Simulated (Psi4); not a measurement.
**BBrF2 (SMILES FB(F)Br): PBE0/aug-cc-pVDZ**

Aim: the vertical singlet–triplet gap of BBrF2 at PBE0/aug-cc-pVDZ, from 2 runs. 

Program for the calculation: Psi4 1.11.

## (1) The system as given

BBrF2: 4 atoms, total charge 0, spin state singlet. SMILES: `FB(F)Br`. The shape is that of a PBE0-D4/def2-TZVP optimisation.

Bond lengths: F1–B2 1.309 Å, B2–F3 1.309 Å, B2–Br4 1.903 Å. Angles: F1–B2–F3 119.2°, F1–B2–Br4 120.4°, F3–B2–Br4 120.4°.

## (2) Energy and gradient at PBE0/aug-cc-pVDZ

bbrf2.py

```python
import psi4

psi4.set_memory(2200000000)
psi4.set_num_threads(1)
psi4.core.set_output_file('psi4.out', False)

geom = psi4.geometry("""
0 1
F
B 1 1.309009
F 2 1.309017 1 119.21827
Br 2 1.902693 1 120.39094 3 179.99943
units angstrom
symmetry c1
no_reorient
no_com
""")

psi4.set_options({
    'basis': 'aug-cc-pVDZ',
    'reference': 'rks',
    'puream': True,
    'e_convergence': 1e-09,
    'd_convergence': 1e-08,
    'scf_type': 'pk',
    'dft_radial_points': 99,
    'dft_spherical_points': 590,
})

e_tot, wfn = psi4.gradient("pbe0", return_wfn=True)
psi4.oeprop(wfn, "MAYER_INDICES", "DIPOLE", "WIBERG_LOWDIN_INDICES", title="PBE0")
print('gradient / Eh bohr^-1')
print(e_tot.np.round(6))
print(f'energy = {wfn.energy():.10f} Eh')
```

Launch:

```
python bbrf2.py
```

psi4.out:

```text
[...]
  Running in c1 symmetry.
[...]
  Nuclear repulsion =  222.994929387424236
[...]
  Multiplicity = 1
[...]
  Nalpha       = 29
  Nbeta        = 29
[...]
    Number of basis functions: 105
[...]
   @RKS iter   1: -2798.13604139299377   -1.59829e+00   7.38303e-03 DIIS/ADIIS
[...]
   @RKS iter  10: -2798.32186036309349   -7.73070e-12   3.32589e-09 DIIS
[...]
    Orbital Energies [Eh]
    ---------------------
    Doubly Occupied:
       1A   -483.311147     2A    -62.714380     3A    -56.488021
       4A    -56.486148     5A    -56.485587     6A    -24.838866
       7A    -24.838845     8A     -8.820431     9A     -6.963526
      10A     -6.629041    11A     -6.621592    12A     -6.619635
      13A     -2.711356    14A     -2.709301    15A     -2.707766
      16A     -2.701665    17A     -2.701580    18A     -1.312164
      19A     -1.283624    20A     -0.835008    21A     -0.633088
      22A     -0.591207    23A     -0.545559    24A     -0.543731
      25A     -0.485862    26A     -0.472845    27A     -0.421340
      28A     -0.346692    29A     -0.334685
[...]
  @RKS Final Energy: -2798.32186036309349
   => Energetics <=
    Nuclear Repulsion Energy =            222.9949293874242358
    One-Electron Energy =               -4337.0172856395311101
    Two-Electron Energy =                1403.1320704081808799
    DFT Exchange-Correlation Energy =     -87.4315745191673983
    Empirical Dispersion Energy =           0.0000000000000000
    VV10 Nonlocal Energy =                  0.0000000000000000
    Total Energy =                      -2798.3218603630934922
[...]
  -Total Gradient:
     Atom            X                  Y                   Z
    ------   -----------------  -----------------  -----------------
       1        0.000000336864    -0.000163243163     0.014983846499
       2       -0.000000915616    -0.012803169350    -0.007515298335
       3        0.000000336859     0.012991922166    -0.007453517120
       4        0.000000235764    -0.000013666835    -0.000008085846
[...]
 Multipole Moments:
 ------------------------------------------------------------------------------------
     Multipole            Electronic (a.u.)      Nuclear  (a.u.)        Total (a.u.)
 ------------------------------------------------------------------------------------
 L = 1.  Multiply by 2.5417464519 to convert [e a0] to [Debye]
 Dipole X            :          0.0000202           -0.0000241           -0.0000039
 Dipole Y            :          3.3370955           -3.2561802            0.0809153
 Dipole Z            :          1.9571303           -1.9096902            0.0474400
 Magnitude           :                                                    0.0937968
[...]
```

Standard output:

```text
gradient / Eh bohr^-1
[[ 0.0000e+00 -1.6300e-04  1.4984e-02]
 [-1.0000e-06 -1.2803e-02 -7.5150e-03]
 [ 0.0000e+00  1.2992e-02 -7.4540e-03]
 [ 0.0000e+00 -1.4000e-05 -8.0000e-06]]
energy = -2798.3218603631 Eh
```

Wall time 34 s (1 thread of AMD EPYC 9R45 (Zen 5), shared host); peak memory 1.3 GiB.

## (3) The triplet at the same level

calc.inp

```
memory 2200 mb

molecule {
  0 3
  F
  B 1 r2
  F 2 r3 1 a3
  Br 2 r4 1 a4 3 d4

  r2 = 1.309009
  r3 = 1.309017
  a3 = 119.21827
  r4 = 1.902693
  a4 = 120.39094
  d4 = 179.99943
  symmetry c1
}

set {
  basis aug-cc-pVDZ
  reference uks
  puream true
  e_convergence 1e-09
  d_convergence 1e-08
  scf_type pk
  dft_radial_points 99
  dft_spherical_points 590
  maxiter 100
}

e_tot, wfn = gradient('pbe0', return_wfn=True)
oeprop(wfn, 'QUADRUPOLE', 'WIBERG_LOWDIN_INDICES', 'MAYER_INDICES', title='PBE0')
```

Launch:

```
psi4 -i calc.inp -o calc.out -n 1
```

calc.out, shortened:

```text
[...]
  Running in c1 symmetry.
[...]
  Nuclear repulsion =  222.994929387424236
[...]
  Multiplicity = 3
[...]
  Nalpha       = 30
  Nbeta        = 28
[...]
    Number of basis functions: 105
[...]
   @UKS iter   1: -2797.86797745164722   -1.33023e+00   7.21340e-03 ADIIS/DIIS
[...]
   @UKS iter  14: -2798.06194570156276   -4.54747e-13   3.21879e-09 DIIS
[...]
   @S^2 Observed:                2.004971277E+00
[...]
  @UKS Final Energy: -2798.06194570156276
   => Energetics <=
    Nuclear Repulsion Energy =            222.9949293874242358
    One-Electron Energy =               -4334.7134174065631669
    Two-Electron Energy =                1401.0901099023628831
    DFT Exchange-Correlation Energy =     -87.4335675847871698
    Empirical Dispersion Energy =           0.0000000000000000
    VV10 Nonlocal Energy =                  0.0000000000000000
    Total Energy =                      -2798.0619457015627631
  UHF NO Occupations:
  HONO-2 :   28  A 1.9988539
  HONO-1 :   29  A 1.0000000
[...]
  -Total Gradient:
     Atom            X                  Y                   Z
    ------   -----------------  -----------------  -----------------
       1       -0.000002557473    -0.014570905699     0.067091247998
       2        0.000007156905    -0.009709098964    -0.005701319755
       3       -0.000002557458     0.051435749521    -0.045463295277
       4       -0.000002048013    -0.027142319480    -0.015918759670
[...]
 Multipole Moments:
 ------------------------------------------------------------------------------------
     Multipole            Electronic (a.u.)      Nuclear  (a.u.)        Total (a.u.)
 ------------------------------------------------------------------------------------
 L = 1.  Multiply by 2.5417464519 to convert [e a0] to [Debye]
 Dipole X            :          0.0000649           -0.0000241            0.0000408
 Dipole Y            :          4.6231940           -3.2561802            1.3670137
 Dipole Z            :          2.7114078           -1.9096902            0.8017176
 Magnitude           :                                                    1.5847642
 L = 2.  Multiply by 1.3450342976 to convert [e a0^2] to [Debye ang]
 Quadrupole XX       :        -26.0537401            0.0000000          -26.0537401
 Quadrupole XY       :         -0.0018293            0.0016914           -0.0001380
[...]
```

Wall time 46 s (1 thread of AMD EPYC 9R45 (Zen 5), shared host); peak memory 1.3 GiB.

## (4) Summary of results

Level: PBE0/aug-cc-pVDZ.

| quantity | value |
| --- | --- |
| singlet: total energy | -2798.32186 Eh |
| singlet: dipole moment | 0.24 D |
| singlet: HOMO energy | -9.11 eV |
| singlet: LUMO energy | -0.54 eV |
| singlet: HOMO–LUMO gap | 8.57 eV |
| singlet: largest force on an atom | 0.771 eV/Å |
| triplet: total energy | -2798.06195 Eh |
| triplet: dipole moment | 4.03 D |
| triplet: HOMO energy (highest over α and β) | -2.39 eV |
| triplet: ⟨S²⟩ | 2.005 |
| triplet: largest force on an atom | 3.530 eV/Å |
| vertical energy of the triplet above the singlet | 7.073 eV |

**Reading.** At this shape the triplet lies 7.07 eV (163 kcal/mol) above the singlet. The largest force (singlet) is 0.77 eV/Å: the shape isn't a stationary point for this species at this level.
